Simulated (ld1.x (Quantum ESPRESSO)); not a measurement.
# Pseudopotential generation for magnesium: ultrasoft, LDA (PW92)

Aim: build the potential from the settings below, then test how well it stands in for the atom: other configurations, scattering, ghost states and the plane-wave cutoff that it needs.

Program: ld1.x (Quantum ESPRESSO) 7.5. Reference atom: LDA (PW92), scalar-relativistic, spherical and spin-unpolarised. All values are calculated.

## 1. The design

Typed settings, in words:

```json
{"element": "magnesium (Mg, Z = 12)", "type": "ultrasoft", "frozen core": "[He]", "valence charge": "10", "reference configuration": "2s2 2p6 3s1 3p1", "partial waves": "2s (bound): rcut 1.05, rcutus 1.40 bohr; 3s (bound): rcut 1.05, rcutus 1.40 bohr; 2p (bound): rcut 1.20, rcutus 1.55 bohr; 3p (bound): rcut 1.20, rcutus 1.55 bohr", "local potential": "all-electron potential smoothed inside 1.05 bohr (lloc = -1)", "core correction": "not asked for", "augmentation charge": "PSQ, inside the norm-conserving radii"}
```

The outer shells as boxes (Hund's rule for the drawing; the calculation is spin-unpolarised):

```
[He] core
2s [↑↓]
2p [↑↓][↑↓][↑↓]
3s [↑ ]
3p [↑ ][  ][  ]
```

The nodes and maxima of the atom's own shells, from an earlier all-electron run, set the scale for the radii.

All-electron outer shells of the reference configuration (LDA (PW92), scalar-relativistic, ld1.x):

| shell | level (eV) | outermost node (bohr) | outermost maximum (bohr) |
| --- | --- | --- | --- |
| 1s | -1255.52 | – | 0.09 |
| 2s | -81.36 | 0.18 | 0.55 |
| 2p | -48.78 | – | 0.48 |
| 3s | -5.76 | 0.90 | 2.44 |
| 3p | -2.13 | 0.95 | 3.33 |

## 2. Generation

Contents of Mg.in:

```
 &input
   title='Mg', zed=12., rel=1, dft='PW', iswitch=3,
   config='[Ne] 3s1 3p1',
   nld=2, rlderiv=1.70, eminld=-8.0, emaxld=5.0, deld=0.04
 /
 &inputp
   pseudotype=3, tm=.true., lloc=-1, rcloc=1.05,
   nlcc=.false.,
   which_augfun='PSQ', rmatch_augfun_nc=.true.,
   file_pseudopw='Mg.UPF', file_wfcaegen='ae.wfc', file_wfcncgen='nc.wfc', file_beta='beta', file_chi='chi', file_wfcusgen='us.wfc'
 /
4
2S  1  0   2.00   0.00  1.05  1.40  0.0
3S  2  0   1.00   0.00  1.05  1.40  0.0
2P  2  1   6.00   0.00  1.20  1.55  0.0
3P  3  1   1.00   0.00  1.20  1.55  0.0
 &test
   configts(1)='2s2 2p6 3s1 3p1'
 /
```

On the command line:

```
$ ld1.x < Mg.in > Mg.out
```

What the program wrote to Mg.out (without the banner and most projector matrices):

```text
     Program LD1 v.7.5
     --------------------------- All-electron run ----------------------------

     Mg
     scalar relativistic calculation

     atomic number is 12.00
     dft =PW   lsd =0 sic =0 latt =0  beta=0.20 tr2=1.0E-14
     Exchange-correlation= PW
                           (   1   4   0   0   0   0   0)
     mesh =1129 r(mesh) = 100.99726 a.u. xmin = -7.00 dx = 0.01250
     1 Ry =  13.60569312 eV, c = 137.03599908

     n l     nl                  e(Ry)          e(Ha)          e(eV)
     1 0     1S 1( 2.00)       -92.2790       -46.1395     -1255.5201
     2 0     2S 1( 2.00)        -5.9800        -2.9900       -81.3616
     2 1     2P 1( 6.00)        -3.5849        -1.7924       -48.7745
     3 0     3S 1( 1.00)        -0.4237        -0.2119        -5.7652
     3 1     3P 1( 1.00)        -0.1563        -0.0781        -2.1261

     final scf error:  4.5E-15 reached in  24 iterations

     Etot =    -398.653474 Ry,    -199.326737 Ha,   -5423.956829 eV

     Ekin =     398.639066 Ry,     199.319533 Ha,    5423.760796 eV
     Encl =    -956.377117 Ry,    -478.188558 Ha,  -13012.173563 eV
     Eh   =     189.935556 Ry,      94.967778 Ha,    2584.204892 eV
     Exc  =     -30.850979 Ry,     -15.425490 Ha,    -419.748955 eV

     normalization and overlap integrals

     s(1S/1S) =  1.000000  <r> =   0.1311  <r2> =    0.0232  r(max) =   0.0854
     s(2S/2S) =  1.000000  <r> =   0.7003  <r2> =    0.5911  r(max) =   0.5502
     s(2P/2P) =  1.000000  <r> =   0.6895  <r2> =    0.6116  r(max) =   0.4796
     s(3S/3S) =  1.000000  <r> =   3.0309  <r2> =   10.7743  r(max) =   2.4354
     s(3P/3P) =  1.000000  <r> =   4.2572  <r2> =   21.6855  r(max) =   3.3287

     ------------------------ End of All-electron run ------------------------

     --------------------- Generating US pseudopotential ---------------------

      Generating local potential from pseudized AE potential:
      Matching radius rcloc =   1.0500

      Local pseudo, rcloc= 1.041 Estimated cut-off energy=    22.10 Ry
      Wfc-us  2S rcutus= 1.405  Estimated cut-off energy=    27.50 Ry
      Wfc-us  3S rcutus= 1.405  Estimated cut-off energy=    58.17 Ry
      Wfc-us  2P rcutus= 1.553  Estimated cut-off energy=    35.11 Ry
      Wfc-us  3P rcutus= 1.553  Estimated cut-off energy=    68.38 Ry

     Q pseudized with Bessel functions
     Expected ecutrho=     268.0510 due to l1=  0   l2=  1

     ------------------- End of pseudopotential generation -------------------

     [... the all-electron block is printed once more ...]


     Computing logarithmic derivative in   1.70551
     Computing logarithmic derivative in   1.70551
     Computing the partial wave expansion
     R is outside the sphere for l=    0 j= 0.00
     R is outside the sphere for l=    0 j= 0.00
     R is outside the sphere for l=    1 j= 0.00
     R is outside the sphere for l=    1 j= 0.00

     ---------------------- Testing the pseudopotential ----------------------

     Mg
     scalar relativistic calculation

     atomic number is 12.00   valence charge is 10.00
     dft =PW   lsd =0 sic =0 latt =0  beta=0.20 tr2=1.0E-14
     mesh =1129 r(mesh) = 100.99726 xmin = -7.00 dx = 0.01250

     n l     nl             e AE (Ry)        e PS (Ry)    De AE-PS (Ry)
     1 0     2S   1( 2.00)       -5.97997       -5.97993       -0.00004
     2 1     2P   1( 6.00)       -3.58486       -3.58483       -0.00003
     2 0     3S   1( 1.00)       -0.42373       -0.42373       -0.00001
     3 1     3P   1( 1.00)       -0.15627       -0.15626       -0.00000

     eps = 2.3E-15  iter =  4

     Etot =    -398.653474 Ry,    -199.326737 Ha,   -5423.956829 eV
     Etotps =  -124.393360 Ry,     -62.196680 Ha,   -1692.457884 eV

     Ekin =      20.874241 Ry,      10.437120 Ha,     284.008516 eV
     Encl =    -247.954869 Ry,    -123.977434 Ha,   -3373.597850 eV
     Ehrt =      95.402177 Ry,      47.701089 Ha,    1298.012749 eV
     Ecxc =     -16.015760 Ry,      -8.007880 Ha,    -217.905520 eV
     Epseu=      23.300850 Ry,      11.650425 Ha,     317.024221 eV

     ---------------------- End of pseudopotential test ----------------------
```

It took 2 s on 1 thread of AMD EPYC 9R45, shared host. This counts the later configuration tests of the new file too.

All-electron and pseudo partial waves u(r) = r·R(r), from the program's wave files:

| r (bohr) | 2p AE | 2p PS |
| --- | --- | --- |
| 0.078 | 0.2068 | 0.0123 |
| 0.155 | 0.5400 | 0.0476 |
| 0.232 | 0.8216 | 0.1030 |
| 0.310 | 1.0129 | 0.1751 |
| 0.388 | 1.1157 | 0.2575 |
| 0.465 | 1.1496 | 0.3425 |
| 0.542 | 1.1362 | 0.4249 |
| 0.620 | 1.0909 | 0.4995 |
| 0.698 | 1.0264 | 0.5603 |
| 0.775 | 0.9524 | 0.6031 |
| 0.852 | 0.8742 | 0.6271 |
| 0.930 | 0.7947 | 0.6319 |
| 1.008 | 0.7175 | 0.6185 |
| 1.085 | 0.6451 | 0.5903 |
| 1.162 | 0.5775 | 0.5510 |
| 1.240 | 0.5142 | 0.5038 |
| 1.318 | 0.4564 | 0.4535 |
| 1.395 | 0.4047 | 0.4043 |
| 1.472 | 0.3581 | 0.3581 |
| 1.550 | 0.3157 | 0.3157 |
| 1.628 | 0.2779 | 0.2779 |
| 1.705 | 0.2446 | 0.2446 |
| 1.782 | 0.2151 | 0.2151 |
| 1.860 | 0.1886 | 0.1886 |
| 1.938 | 0.1653 | 0.1653 |
| 2.015 | 0.1449 | 0.1449 |

## 3. Transferability test

Contents of Mg.test.in:

```
 &input
   title='Mg', zed=12., rel=1, dft='PW', iswitch=2,
   config='[Ne] 3s1 3p1'
 /
 &test
   file_pseudo='Mg.UPF', nconf=10,
   configts(1)='2s2 2p6 3s1 3p1',
   configts(2)='2s2 2p6 3s2 3p0',
   configts(3)='2s2 2p6 3s1 3p0',
   configts(4)='2s2 2p6 3s0 3p0',
   configts(5)='2s2 2p6 3s1.5 3p0',
   configts(6)='2s2 2p6 3s0 3p2',
   configts(7)='2s2 2p6 3s0 3p1',
   configts(8)='2s2 2p5 3s2 3p0',
   configts(9)='2s2 2p6 3s1 3p1', lsdts(9)=1,
   configts(10)='2s2 2p6 3s1 3p0', lsdts(10)=1
 /
```

On the command line:

```
$ ld1.x < Mg.test.in > Mg.test.out
```

Mg.test.out, the pseudopotential blocks, each with the warnings that came before it:

```text
     ---------------------- Testing the pseudopotential ----------------------

     Mg
     scalar relativistic calculation

     atomic number is 12.00   valence charge is 10.00
     dft =PW   lsd =0 sic =0 latt =0  beta=0.20 tr2=1.0E-14
     mesh =1129 r(mesh) = 100.99726 xmin = -7.00 dx = 0.01250

     n l     nl             e AE (Ry)        e PS (Ry)    De AE-PS (Ry)
     1 0     2S   1( 2.00)       -5.97997       -5.97993       -0.00004
     2 1     2P   1( 6.00)       -3.58486       -3.58483       -0.00003
     2 0     3S   1( 1.00)       -0.42373       -0.42373       -0.00001
     3 1     3P   1( 1.00)       -0.15627       -0.15626       -0.00000

     eps = 2.3E-15  iter =  4

     Etot =    -398.653474 Ry,    -199.326737 Ha,   -5423.956829 eV
     Etotps =  -124.393360 Ry,     -62.196680 Ha,   -1692.457884 eV

     Ekin =      20.874241 Ry,      10.437120 Ha,     284.008516 eV
     Encl =    -247.954869 Ry,    -123.977434 Ha,   -3373.597850 eV
     Ehrt =      95.402177 Ry,      47.701089 Ha,    1298.012749 eV
     Ecxc =     -16.015760 Ry,      -8.007880 Ha,    -217.905520 eV
     Epseu=      23.300850 Ry,      11.650425 Ha,     317.024221 eV

     ---------------------- End of pseudopotential test ----------------------

     ---------------------- Testing the pseudopotential ----------------------

     Mg
     [...]
     n l     nl             e AE (Ry)        e PS (Ry)    De AE-PS (Ry)
     1 0     2S   1( 2.00)       -5.82821       -5.81050       -0.01771  !
     2 1     2P   1( 6.00)       -3.43430       -3.41583       -0.01847  !
     2 0     3S   1( 2.00)       -0.35146       -0.35133       -0.00013
     3 1     3P   1( 0.00)       -0.10098       -0.10238        0.00141

     eps = 7.5E-15  iter = 10

     Etot =    -398.912282 Ry,    -199.456141 Ha,   -5427.478089 eV
     Etotps =  -124.651249 Ry,     -62.325624 Ha,   -1695.966637 eV
     dEtot_ae =      -0.258808 Ry
     dEtot_ps =      -0.257889 Ry,   Delta E=      -0.000919 Ry

     [...]
     ---------------------- End of pseudopotential test ----------------------

     ---------------------- Testing the pseudopotential ----------------------

     Mg
     [...]
     n l     nl             e AE (Ry)        e PS (Ry)    De AE-PS (Ry)
     1 0     2S   1( 2.00)       -6.49798       -6.48034       -0.01764  !
     2 1     2P   1( 6.00)       -4.10303       -4.08442       -0.01860  !
     2 0     3S   1( 1.00)       -0.84681       -0.84627       -0.00053
     3 1     3P   1( 0.00)       -0.52621       -0.52835        0.00215

     eps = 1.8E-15  iter =  7

     Etot =    -398.319308 Ry,    -199.159654 Ha,   -5419.410270 eV
     Etotps =  -124.058596 Ry,     -62.029298 Ha,   -1687.903188 eV
     dEtot_ae =       0.334166 Ry
     dEtot_ps =       0.334764 Ry,   Delta E=      -0.000598 Ry

     [...]
     ---------------------- End of pseudopotential test ----------------------

     ---------------------- Testing the pseudopotential ----------------------

     Mg
     [...]
     n l     nl             e AE (Ry)        e PS (Ry)    De AE-PS (Ry)
     1 0     2S   1( 2.00)       -7.31005       -7.29567       -0.01438  !
     2 1     2P   1( 6.00)       -4.91253       -4.89696       -0.01558  !
     2 0     3S   1( 0.00)       -1.31745       -1.31796        0.00050
     3 1     3P   1( 0.00)       -0.92631       -0.92966        0.00335

     eps = 7.7E-16  iter =  7

     Etot =    -397.213642 Ry,    -198.606821 Ha,   -5404.366921 eV
     Etotps =  -122.953345 Ry,     -61.476672 Ha,   -1672.865478 eV
     dEtot_ae =       1.439832 Ry
     dEtot_ps =       1.440015 Ry,   Delta E=      -0.000184 Ry

     [...]
     ---------------------- End of pseudopotential test ----------------------

     ---------------------- Testing the pseudopotential ----------------------

     Mg
     [...]
     n l     nl             e AE (Ry)        e PS (Ry)    De AE-PS (Ry)
     1 0     2S   1( 2.00)       -6.14285       -6.12498       -0.01787  !
     2 1     2P   1( 6.00)       -3.74853       -3.72982       -0.01871  !
     2 0     3S   1( 1.50)       -0.58989       -0.58956       -0.00033
     3 1     3P   1( 0.00)       -0.30214       -0.30401        0.00187

     eps = 3.8E-15  iter =  9

     Etot =    -398.677880 Ry,    -199.338940 Ha,   -5424.288895 eV
     Etotps =  -124.416957 Ry,     -62.208478 Ha,   -1692.778932 eV
     dEtot_ae =      -0.024406 Ry
     dEtot_ps =      -0.023597 Ry,   Delta E=      -0.000810 Ry

     [...]
     ---------------------- End of pseudopotential test ----------------------

     ---------------------- Testing the pseudopotential ----------------------

     Mg
     [...]
     n l     nl             e AE (Ry)        e PS (Ry)    De AE-PS (Ry)
     1 0     2S   1( 2.00)       -6.11431       -6.14673        0.03242  !
     2 1     2P   1( 6.00)       -3.71775       -3.75175        0.03400  !
     2 0     3S   1( 0.00)       -0.48072       -0.48415        0.00343
     3 1     3P   1( 2.00)       -0.19820       -0.19796       -0.00024

     eps = 5.2E-15  iter =  9

     Etot =    -398.378207 Ry,    -199.189103 Ha,   -5420.211631 eV
     Etotps =  -124.116440 Ry,     -62.058220 Ha,   -1688.690190 eV
     dEtot_ae =       0.275267 Ry
     dEtot_ps =       0.276920 Ry,   Delta E=      -0.001653 Ry

     [...]
     ---------------------- End of pseudopotential test ----------------------

     ---------------------- Testing the pseudopotential ----------------------

     Mg
     [...]
     n l     nl             e AE (Ry)        e PS (Ry)    De AE-PS (Ry)
     1 0     2S   1( 2.00)       -6.62975       -6.65005        0.02030  !
     2 1     2P   1( 6.00)       -4.23305       -4.25420        0.02115  !
     2 0     3S   1( 0.00)       -0.90395       -0.90582        0.00187
     3 1     3P   1( 1.00)       -0.57865       -0.57721       -0.00144

     eps = 1.0E-15  iter =  9

     Etot =    -397.996649 Ry,    -198.998324 Ha,   -5415.020267 eV
     Etotps =  -123.735726 Ry,     -61.867863 Ha,   -1683.510315 eV
     dEtot_ae =       0.656825 Ry
     dEtot_ps =       0.657634 Ry,   Delta E=      -0.000809 Ry

     [...]
     ---------------------- End of pseudopotential test ----------------------

     BEWARE! Errors in PS-KS equations
     Warning: n=1, l=0 expected 0 nodes, found 1
     Warning: n=2, l=0 expected 1 nodes, found 2
     Warning: n=2, l=1 expected 0 nodes, found 1
     ---------------------- Testing the pseudopotential ----------------------

     Mg
     [...]
     n l     nl             e AE (Ry)        e PS (Ry)    De AE-PS (Ry)
     1 0     2S   1( 2.00)       -7.60542       -7.79953        0.19411  !
     2 1     2P   1( 5.00)       -5.24272       -5.24272        0.00000
     2 0     3S   1( 2.00)       -1.05038       -1.07702        0.02664  !
     3 1     3P   1( 0.00)       -0.66726       -0.66726        0.00000

     eps = 3.3E-24  iter =  4

     Etot =    -394.601147 Ry,    -197.300574 Ha,   -5368.822115 eV
     Etotps =   -43.966691 Ry,     -21.983346 Ha,    -598.197307 eV
     dEtot_ae =       4.052327 Ry
     dEtot_ps =      80.426669 Ry,   Delta E=     -76.374342 Ry

     [...]
     ---------------------- End of pseudopotential test ----------------------

     ---------------------- Testing the pseudopotential ----------------------

     Mg
     [...]
     n l     nl             e AE (Ry)        e PS (Ry)    De AE-PS (Ry)
     1 0     2S   1( 1.00)       -5.95890       -5.95866       -0.00024
     2 1     2P   1( 3.00)       -3.56481       -3.56434       -0.00047
     2 0     3S   1( 1.00)       -0.45486       -0.45459       -0.00027
     3 1     3P   1( 1.00)       -0.17981       -0.17997        0.00017
     1 0     2S   2( 1.00)       -5.94735       -5.94935        0.00200
     2 1     2P   2( 3.00)       -3.55078       -3.55338        0.00260
     2 0     3S   2( 0.00)       -0.31873       -0.31867       -0.00007
     3 1     3P   2( 0.00)       -0.07565       -0.07525       -0.00040

     eps = 1.1E-15  iter =  9

     Etot =    -398.705142 Ry,    -199.352571 Ha,   -5424.659815 eV
     Etotps =  -124.445142 Ry,     -62.222571 Ha,   -1693.162418 eV
     dEtot_ae =      -0.051669 Ry
     dEtot_ps =      -0.051782 Ry,   Delta E=       0.000114 Ry

     [...]
     ---------------------- End of pseudopotential test ----------------------

     ---------------------- Testing the pseudopotential ----------------------

     Mg
     [...]
     n l     nl             e AE (Ry)        e PS (Ry)    De AE-PS (Ry)
     1 0     2S   1( 1.00)       -6.49591       -6.47839       -0.01752  !
     2 1     2P   1( 3.00)       -4.10162       -4.08338       -0.01823  !
     2 0     3S   1( 1.00)       -0.88199       -0.88143       -0.00056
     3 1     3P   1( 0.00)       -0.55465       -0.55669        0.00204
     1 0     2S   2( 1.00)       -6.48619       -6.46846       -0.01772  !
     2 1     2P   2( 3.00)       -4.09025       -4.07142       -0.01883  !
     2 0     3S   2( 0.00)       -0.77368       -0.77347       -0.00022
     3 1     3P   2( 0.00)       -0.46301       -0.46556        0.00255

     eps = 3.8E-15  iter = 18

     Etot =    -398.343591 Ry,    -199.171796 Ha,   -5419.740660 eV
     Etotps =  -124.082819 Ry,     -62.041410 Ha,   -1688.232760 eV
     dEtot_ae =       0.309883 Ry
     dEtot_ps =       0.310541 Ry,   Delta E=      -0.000658 Ry

     [...]
     ---------------------- End of pseudopotential test ----------------------
```

1 test gave no usable energy difference (2s2 2p5 3s2 3p0).

Energies count from the reference configuration 2s2 2p6 3s1 3p1; the error is all-electron less pseudo. Spin-polarised rows fill open shells by Hund's rule and count from the unpolarised reference.

```tsv
valence configuration	charge	ΔE all-electron (eV)	error AE − PS (meV)
2s2 2p6 3s2 3p0	0	-3.521	-13
2s2 2p6 3s1 3p0	+1	4.547	-8.1
2s2 2p6 3s0 3p0	+2	19.590	-2.5
2s2 2p6 3s1.5 3p0	+0.5	-0.332	-11
2s2 2p6 3s0 3p2	0	3.745	-22
2s2 2p6 3s0 3p1	+1	8.937	-11
2s2 2p6 3s1 3p1 (spin-polarised)	0	-0.703	+1.6
2s2 2p6 3s1 3p0 (spin-polarised)	+1	4.216	-9.0
```

## 4. Logarithmic derivatives

Taken from the files of the generation run. The phase is arctan(r·u′/u) with u = r·R, unwrapped, with energies in Ry. A pole is an energy at which the radial function vanishes at the test radius. The pseudo phase is shifted by a multiple of π to meet the all-electron one at the reference energy. Levels narrower than the energy grid can be missing from the poles. Left out: s, where the overlap operator is not positive , so their phases aren't trusted. The last column is the largest difference on the grid between −1 and +1 Ry.

| channel | radius (bohr) | reference (Ry) | poles AE | poles PS | window around the reference with phases within 0.05 rad (Ry) | largest difference near zero (rad) |
| --- | --- | --- | --- | --- | --- | --- |
| p | 1.71 | -0.16 | -3.36 | -3.36 | below 1.5 | 0.008 |

Phases (rad) along the scan:

| E (Ry) | p AE | p PS |
| --- | --- | --- |
| -8.00 | 1.345 | 1.342 |
| -7.52 | 1.336 | 1.333 |
| -7.04 | 1.325 | 1.322 |
| -6.56 | 1.312 | 1.309 |
| -6.08 | 1.296 | 1.292 |
| -5.60 | 1.274 | 1.271 |
| -5.12 | 1.243 | 1.239 |
| -4.64 | 1.188 | 1.183 |
| -4.16 | 1.033 | 1.027 |
| -3.68 | -0.794 | -0.795 |
| -3.20 | -1.661 | -1.662 |
| -2.72 | -1.777 | -1.779 |
| -2.24 | -1.836 | -1.838 |
| -1.76 | -1.884 | -1.885 |
| -1.28 | -1.932 | -1.933 |
| -0.80 | -1.987 | -1.988 |
| -0.32 | -2.057 | -2.057 |
| 0.16 | -2.151 | -2.152 |
| 0.64 | -2.290 | -2.294 |
| 1.12 | -2.507 | -2.524 |
| 1.60 | -2.855 | -2.910 |
| 2.08 | -3.331 | -3.444 |
| 2.56 | -3.778 | -3.912 |
| 3.04 | -4.082 | -4.205 |
| 3.52 | -4.271 | -4.381 |
| 4.00 | -4.392 | -4.495 |
| 4.48 | -4.476 | -4.576 |
| 4.96 | -4.538 | -4.638 |

## 5. Plane-wave convergence, by spherical Bessel functions

A separate test, outside the generator: the pseudo-atom's Hamiltonian at the reference potential is diagonalised in spherical Bessel functions j_l(qr) that vanish at 20 bohr, with q² up to the cutoff.

No cutoffs are read. The overlap operator is not positive in s (lowest eigenvalue -1.023), so the test is not defined there. The ghost test is not conclusive.

## 6. What came out

| quantity | value |
| --- | --- |
| cutoffs | not determined |
| bound ghosts | not determined |
| largest test error (AE − PS), unpolarised tests | -22 meV, for 2s2 2p6 3s0 3p2 (1 test unsolved) |
| largest phase difference near zero energy, channels read | 0.008 rad |
| lowest eigenvalue of the overlap (Bessel basis) | -1.023 (s) |
| density cutoff estimated by the generator | 268 Ry |

What this shows: The overlap operator is not positive definite in s, so a plane-wave run would break down once the basis is large enough. By total energies transferability is good where solved: the largest error is 22 meV on 3.7 eV, for 2s2 2p6 3s0 3p2. Of the tests 1 gave no usable energy difference, which is a warning in itself. No cutoffs are read. Ghosts could not be judged. Near zero energy the phases of the channels with partial waves that could be evaluated agree within 0.008 rad.
